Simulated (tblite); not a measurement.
**A workflow on C2H5NOSi (SMILES [SiH3]NC1=CO1)**

Aim: a geometry optimisation (GFN1-xTB), then a geometry optimisation, then a geometry optimisation, then a geometry optimisation, then a structure relaxation, then a structure relaxation of C2H5NOSi. The setting varied is the optimiser. The job is set up through an ASE script.

Program for the calculation: tblite 0.8.0.

2 further runs of the same task are left out: 2 set aside as unsound or not needed.

## 1. The system as given

The species is C2H5NOSi (10 atoms), meant as a singlet with charge 0. SMILES: `[SiH3]NC1=CO1`. The shape is that of a GFN2-xTB optimisation. This is one conformer, not always the lowest. The run starts from this shape.

Bond lengths: Si1–N2 1.752 Å, N2–C3 1.320 Å, C3–C4 1.328 Å, C3–O5 1.325 Å, Si1–H6 1.460 Å, Si1–H7 1.460 Å, Si1–H8 1.460 Å, N2–H9 1.011 Å, C4–H10 1.069 Å. Some angles: Si1–N2–C3 124.3°, N2–C3–C4 150.5°, N2–C3–O5 131.8°, C4–C3–O5 75.1°, Si1–N2–H9 121.7°, C3–N2–H9 113.8°, N2–Si1–H6 107.3°, N2–Si1–H7 102.0°, N2–Si1–H8 109.1°, C3–C4–H10 129.7°. A long bond or contact: C4–O5 1.616 Å.

## 2. A geometry optimisation at GFN1-xTB (run 1)

File job.py:

```python
# GFN1-xTB geometry optimisation with ASE
import json
import numpy as np
from ase import Atoms
from ase.units import Bohr
from tblite.ase import TBLite
from ase.units import kcal, mol as mol_
from ase.units import Debye
from ase.optimize import BFGS

system = Atoms(["Si", "N", "C", "C", "O", "H", "H", "H", "H", "H"], positions=Bohr * np.array([
    [-2.993402, -0.062418, 0.571982],
    [0.190088, -0.624082, 1.288585],
    [2.093533, -0.032428, -0.211838],
    [3.038377, 1.291911, -2.121784],
    [4.571040, -0.063003, 0.144545],
    [-3.497241, -1.222029, -1.881185],
    [-4.282819, -1.331388, 2.655897],
    [-3.442552, 2.659619, 0.527045],
    [0.733157, -1.296957, 2.992362],
    [3.589799, 0.680793, -3.965609],
]))
start = system.get_positions()

system.calc = TBLite(method="GFN1-xTB", charge=0, verbosity=0)
opt = BFGS(system, trajectory="opt.traj", logfile="-")
done = opt.run(fmax=0.05, steps=300)
print("converged:", done, "after", opt.nsteps, "steps")
print(f"E: {system.get_potential_energy() / (kcal / mol_):.6f} kcal/mol")
print(f"Dipole: {np.linalg.norm(system.get_dipole_moment()) / Debye:.4f} D")
for a, q in zip(system, system.get_charges()):
    print(f"{a.symbol}{a.index + 1} {q:+.4f}")
print("Final positions (angstrom):")
for a in system:
    print(f"{a.symbol:<2} {a.x:12.6f} {a.y:12.6f} {a.z:12.6f}")
print(f"largest displacement {np.linalg.norm(system.positions - start, axis=1).max():.4f} angstrom")
json.dump(dict(energy=system.get_potential_energy(), forces=system.get_forces().tolist(), dipole=system.get_dipole_moment().tolist(), charges=system.get_charges().tolist(),
               symbols=system.get_chemical_symbols(), start=start.tolist(), final=system.positions.tolist(), success=bool(done)), open("results.json", "w"))
```

Run with:

```console
$ python job.py
```

Standard output:

```text
Step     Time          Energy          fmax
BFGS:    0 hh:mm:ss     -451.483177        1.343486
BFGS:    1 hh:mm:ss     -451.496678        1.340537
BFGS:    2 hh:mm:ss     -451.510177        0.247461
BFGS:    3 hh:mm:ss     -451.513942        0.200239
BFGS:    4 hh:mm:ss     -451.517856        0.190302
BFGS:    5 hh:mm:ss     -451.522256        0.251331
BFGS:    6 hh:mm:ss     -451.527087        0.238833
BFGS:    7 hh:mm:ss     -451.530986        0.120190
BFGS:    8 hh:mm:ss     -451.532535        0.103496
BFGS:    9 hh:mm:ss     -451.533169        0.103014
BFGS:   10 hh:mm:ss     -451.533705        0.097559
BFGS:   11 hh:mm:ss     -451.534071        0.051756
BFGS:   12 hh:mm:ss     -451.534275        0.042720
converged: True after 12 steps
E: -10412.627829 kcal/mol
Dipole: 3.9497 D
Si1 +0.3511
N2 -0.3637
C3 +0.4371
C4 -0.0770
O5 -0.4683
H6 -0.0592
H7 -0.0600
H8 -0.0583
H9 +0.2533
H10 +0.0450
Final positions (angstrom):
Si    -1.594416    -0.043963     0.316913
N      0.094948    -0.319304     0.695994
C      1.113670     0.015432    -0.120289
C      1.643471     0.720837    -1.123290
O      2.403260    -0.044150     0.084965
H     -1.867523    -0.634183    -0.979436
H     -2.322803    -0.690167     1.388094
H     -1.845119     1.384257     0.273848
H      0.471826    -0.707830     1.554499
H      1.902675     0.319081    -2.091298
largest displacement 0.0913 angstrom
```

Run time: 0.97 s. Hardware: 1 thread of AMD EPYC 7R43 (Zen 3), shared host.

Steps, from the record of the run:

| step | energy from the first frame kept (eV) | largest force (eV/Å) |
| --- | --- | --- |
| 0 | 0.0000 | 1.3435 |
| 1 | -0.0135 | 1.3405 |
| 2 | -0.0270 | 0.2475 |
| 3 | -0.0308 | 0.2002 |
| 4 | -0.0347 | 0.1903 |
| 5 | -0.0391 | 0.2513 |
| 6 | -0.0439 | 0.2388 |
| 7 | -0.0478 | 0.1202 |
| 8 | -0.0494 | 0.1035 |
| 9 | -0.0500 | 0.1030 |
| 10 | -0.0505 | 0.0976 |
| 11 | -0.0509 | 0.0518 |
| 12 | -0.0511 | 0.0427 |

After the run. Bond lengths: Si1–N2 1.753 Å, N2–C3 1.348 Å, C3–C4 1.336 Å, C3–O5 1.307 Å, Si1–H6 1.450 Å, Si1–H7 1.448 Å, Si1–H8 1.451 Å, N2–H9 1.015 Å, C4–H10 1.080 Å. Some angles: Si1–N2–C3 123.9°, N2–C3–C4 152.3°, N2–C3–O5 129.7°, C4–C3–O5 75.6°, Si1–N2–H9 126.9°, C3–N2–H9 109.1°, N2–Si1–H6 108.1°, N2–Si1–H7 104.8°, N2–Si1–H8 109.1°, C3–C4–H10 124.9°. A long bond or contact: C4–O5 1.619 Å.

## 3. A geometry optimisation at GFN1-xTB (run 2)

File job.py:

```python
import json
import numpy as np
from ase import Atoms
from ase.units import Bohr
from tblite.ase import TBLite
from ase.units import Debye
from ase.optimize import LBFGS

mol = Atoms(["Si", "N", "C", "C", "O", "H", "H", "H", "H", "H"], positions=Bohr * np.array([
    [-2.993402, -0.062418, 0.571982],
    [0.190088, -0.624082, 1.288585],
    [2.093533, -0.032428, -0.211838],
    [3.038377, 1.291911, -2.121784],
    [4.571040, -0.063003, 0.144545],
    [-3.497241, -1.222029, -1.881185],
    [-4.282819, -1.331388, 2.655897],
    [-3.442552, 2.659619, 0.527045],
    [0.733157, -1.296957, 2.992362],
    [3.589799, 0.680793, -3.965609],
]))
start = mol.get_positions()

mol.calc = TBLite(method="GFN1-xTB", multiplicity=1, verbosity=0)
opt = LBFGS(mol, trajectory="opt.traj", logfile="-")
done = opt.run(fmax=0.05, steps=300)
print("converged:", done, "after", opt.nsteps, "steps")
print(f"E: {mol.get_potential_energy():.6f} eV")
print(f"Dipole: {np.linalg.norm(mol.get_dipole_moment()) / Debye:.4f} D")
print("Charges:", np.round(mol.get_charges(), 4))
print("Final positions (angstrom):")
for a in mol:
    print(f"{a.symbol:<2} {a.x:12.6f} {a.y:12.6f} {a.z:12.6f}")
print(f"largest displacement {np.linalg.norm(mol.positions - start, axis=1).max():.4f} angstrom")
json.dump(dict(energy=mol.get_potential_energy(), forces=mol.get_forces().tolist(), dipole=mol.get_dipole_moment().tolist(), charges=mol.get_charges().tolist(),
               symbols=mol.get_chemical_symbols(), start=start.tolist(), final=mol.positions.tolist(), success=bool(done)), open("results.json", "w"))
```

Run with:

```console
$ python job.py
```

Standard output:

```text
Step     Time          Energy          fmax
LBFGS:    0 hh:mm:ss     -451.483177        1.343486
LBFGS:    1 hh:mm:ss     -451.496678        1.340537
LBFGS:    2 hh:mm:ss     -451.510177        0.247461
LBFGS:    3 hh:mm:ss     -451.513942        0.200239
LBFGS:    4 hh:mm:ss     -451.517856        0.190302
LBFGS:    5 hh:mm:ss     -451.522256        0.251331
LBFGS:    6 hh:mm:ss     -451.527087        0.238833
LBFGS:    7 hh:mm:ss     -451.530986        0.120190
LBFGS:    8 hh:mm:ss     -451.532535        0.103496
LBFGS:    9 hh:mm:ss     -451.533169        0.103014
LBFGS:   10 hh:mm:ss     -451.533705        0.097559
LBFGS:   11 hh:mm:ss     -451.534071        0.051756
LBFGS:   12 hh:mm:ss     -451.534275        0.042720
converged: True after 12 steps
E: -451.534275 eV
Dipole: 3.9497 D
Charges: [ 0.3511 -0.3637  0.4371 -0.077  -0.4683 -0.0592 -0.06   -0.0583  0.2533
  0.045 ]
Final positions (angstrom):
Si    -1.594416    -0.043963     0.316913
N      0.094948    -0.319304     0.695994
C      1.113670     0.015432    -0.120289
C      1.643471     0.720837    -1.123290
O      2.403260    -0.044150     0.084965
H     -1.867523    -0.634183    -0.979436
H     -2.322803    -0.690167     1.388094
H     -1.845119     1.384257     0.273848
H      0.471826    -0.707830     1.554499
H      1.902675     0.319081    -2.091298
largest displacement 0.0913 angstrom
```

It took 0.97 s on 1 thread of AMD EPYC 7R43 (Zen 3), shared host.

The path in brief:

| step | energy from the first frame kept (eV) | largest force (eV/Å) |
| --- | --- | --- |
| 0 | 0.0000 | 1.3435 |
| 1 | -0.0135 | 1.3405 |
| 2 | -0.0270 | 0.2475 |
| 3 | -0.0308 | 0.2002 |
| 4 | -0.0347 | 0.1903 |
| 5 | -0.0391 | 0.2513 |
| 6 | -0.0439 | 0.2388 |
| 7 | -0.0478 | 0.1202 |
| 8 | -0.0494 | 0.1035 |
| 9 | -0.0500 | 0.1030 |
| 10 | -0.0505 | 0.0976 |
| 11 | -0.0509 | 0.0518 |
| 12 | -0.0511 | 0.0427 |

After the run. Bond lengths: Si1–N2 1.753 Å, N2–C3 1.348 Å, C3–C4 1.336 Å, C3–O5 1.307 Å, Si1–H6 1.450 Å, Si1–H7 1.448 Å, Si1–H8 1.451 Å, N2–H9 1.015 Å, C4–H10 1.080 Å. Some angles: Si1–N2–C3 123.9°, N2–C3–C4 152.3°, N2–C3–O5 129.7°, C4–C3–O5 75.6°, Si1–N2–H9 126.9°, C3–N2–H9 109.1°, N2–Si1–H6 108.1°, N2–Si1–H7 104.8°, N2–Si1–H8 109.1°, C3–C4–H10 124.9°. A long bond or contact: C4–O5 1.619 Å.

Runs 3 to 5 aren't shown in full; the table further down has their settings and results.

## 4. A structure relaxation at GFN1-xTB (run 6)

File script.py:

```python
import json
import numpy as np
from ase import Atoms
from ase.units import Bohr
from tblite.ase import TBLite
from ase.units import Debye
from ase.optimize import MDMin

system = Atoms(["Si", "N", "C", "C", "O", "H", "H", "H", "H", "H"], positions=Bohr * np.array([
    [-2.993402, -0.062418, 0.571982],
    [0.190088, -0.624082, 1.288585],
    [2.093533, -0.032428, -0.211838],
    [3.038377, 1.291911, -2.121784],
    [4.571040, -0.063003, 0.144545],
    [-3.497241, -1.222029, -1.881185],
    [-4.282819, -1.331388, 2.655897],
    [-3.442552, 2.659619, 0.527045],
    [0.733157, -1.296957, 2.992362],
    [3.589799, 0.680793, -3.965609],
]))
start = system.get_positions()

system.calc = TBLite(method="GFN1-xTB", verbosity=0)
opt = MDMin(system, trajectory="opt.traj", logfile="-")
done = opt.run(fmax=0.05, steps=300)
print("converged:", done, "after", opt.nsteps, "steps")
print(f"Potential energy: {system.get_potential_energy():.6f} eV")
print(f"Dipole: {np.linalg.norm(system.get_dipole_moment()) / Debye:.4f} D")
for a, q in zip(system, system.get_charges()):
    print(f"{a.symbol}{a.index + 1} {q:+.4f}")
print("Final positions (angstrom):")
for a in system:
    print(f"{a.symbol:<2} {a.x:12.6f} {a.y:12.6f} {a.z:12.6f}")
print(f"largest displacement {np.linalg.norm(system.positions - start, axis=1).max():.4f} angstrom")
json.dump(dict(energy=system.get_potential_energy(), forces=system.get_forces().tolist(), dipole=system.get_dipole_moment().tolist(), charges=system.get_charges().tolist(),
               symbols=system.get_chemical_symbols(), start=start.tolist(), final=system.positions.tolist(), success=bool(done)), open("results.json", "w"))
```

Run with:

```console
$ python script.py
```

Standard output:

```text
Step     Time          Energy          fmax
MDMin:    0 hh:mm:ss     -451.483177        1.343486
MDMin:    1 hh:mm:ss     -451.478687        2.327297
MDMin:    2 hh:mm:ss     -451.118674        8.376847
MDMin:    3 hh:mm:ss     -448.741121       26.527534
MDMin:    4 hh:mm:ss     -450.860016        7.028837
MDMin:    5 hh:mm:ss     -450.633655       12.704316
MDMin:    6 hh:mm:ss     -449.811027       15.400983
MDMin:    7 hh:mm:ss     -450.932685        8.159356
MDMin:    8 hh:mm:ss     -450.472660       11.258804
MDMin:    9 hh:mm:ss     -450.117543       16.185239
MDMin:   10 hh:mm:ss     -450.424133       10.161629
MDMin:   11 hh:mm:ss     -450.073678       16.267170
MDMin:   12 hh:mm:ss     -450.422656       10.364851
MDMin:   13 hh:mm:ss     -450.198087       15.464004
MDMin:   14 hh:mm:ss     -450.383631       10.510960
MDMin:   15 hh:mm:ss     -450.209747       15.338054
[... 277 lines of this table left out ...]
MDMin:  293 hh:mm:ss     -450.764870       10.253206
MDMin:  294 hh:mm:ss     -450.015353       13.207529
MDMin:  295 hh:mm:ss     -450.765956       10.241879
MDMin:  296 hh:mm:ss     -450.014255       13.217078
MDMin:  297 hh:mm:ss     -450.767034       10.230632
MDMin:  298 hh:mm:ss     -450.013162       13.226584
MDMin:  299 hh:mm:ss     -450.768103       10.219466
MDMin:  300 hh:mm:ss     -450.012076       13.236047
converged: False after 300 steps
Potential energy: -450.012076 eV
Dipole: 5.9424 D
Si1 +0.3752
N2 -0.3037
C3 +0.3998
C4 -0.0968
O5 -0.5040
H6 -0.0525
H7 -0.0560
H8 -0.0507
H9 +0.2574
H10 +0.0313
Final positions (angstrom):
Si    -1.613131    -0.047363     0.332970
N      0.090189    -0.303543     0.669192
C      1.031511    -0.001878    -0.087127
C      1.725399     0.808691    -1.222258
O      2.456343    -0.051901     0.105783
H     -1.889141    -0.643685    -0.960964
H     -2.347461    -0.693231     1.399758
H     -1.868855     1.380923     0.291806
H      0.472642    -0.736103     1.557002
H      1.942494     0.288100    -2.086162
largest displacement 0.1984 angstrom
```

Wall time 3.9 s (1 thread of AMD EPYC 7R43 (Zen 3), shared host).

No converged result was reached.

## 5. All runs side by side

| run | optimiser | energy (Eh) | dipole moment (D) | wall time |
| --- | --- | --- | --- | --- |
| 1 | BFGS | -16.593579 | 3.95 | 0.97 s |
| 2 | LBFGS | -16.593579 | 3.95 | 0.97 s |
| 3 | BFGSLineSearch | -16.593589 | 3.94 | 0.93 s |
| 4 | FIRE | -16.593530 | 3.93 | 1.1 s |
| 5 | FIRE2 | -16.593552 | 3.93 | 0.99 s |
| 6 | MDMin | not converged | – | 3.9 s |

## 6. Summary of results

```
                                quantity         value
run 5, GFN1-xTB: total energy at the end  -16.59355 Eh
          run 5, GFN1-xTB: dipole moment        3.93 D
```

In words: The lowest energy is that of run 3; the highest lies 0.002 eV above it. All runs together took 8.9 s, the longest 3.9 s. 1 of the 6 runs did not end normally.
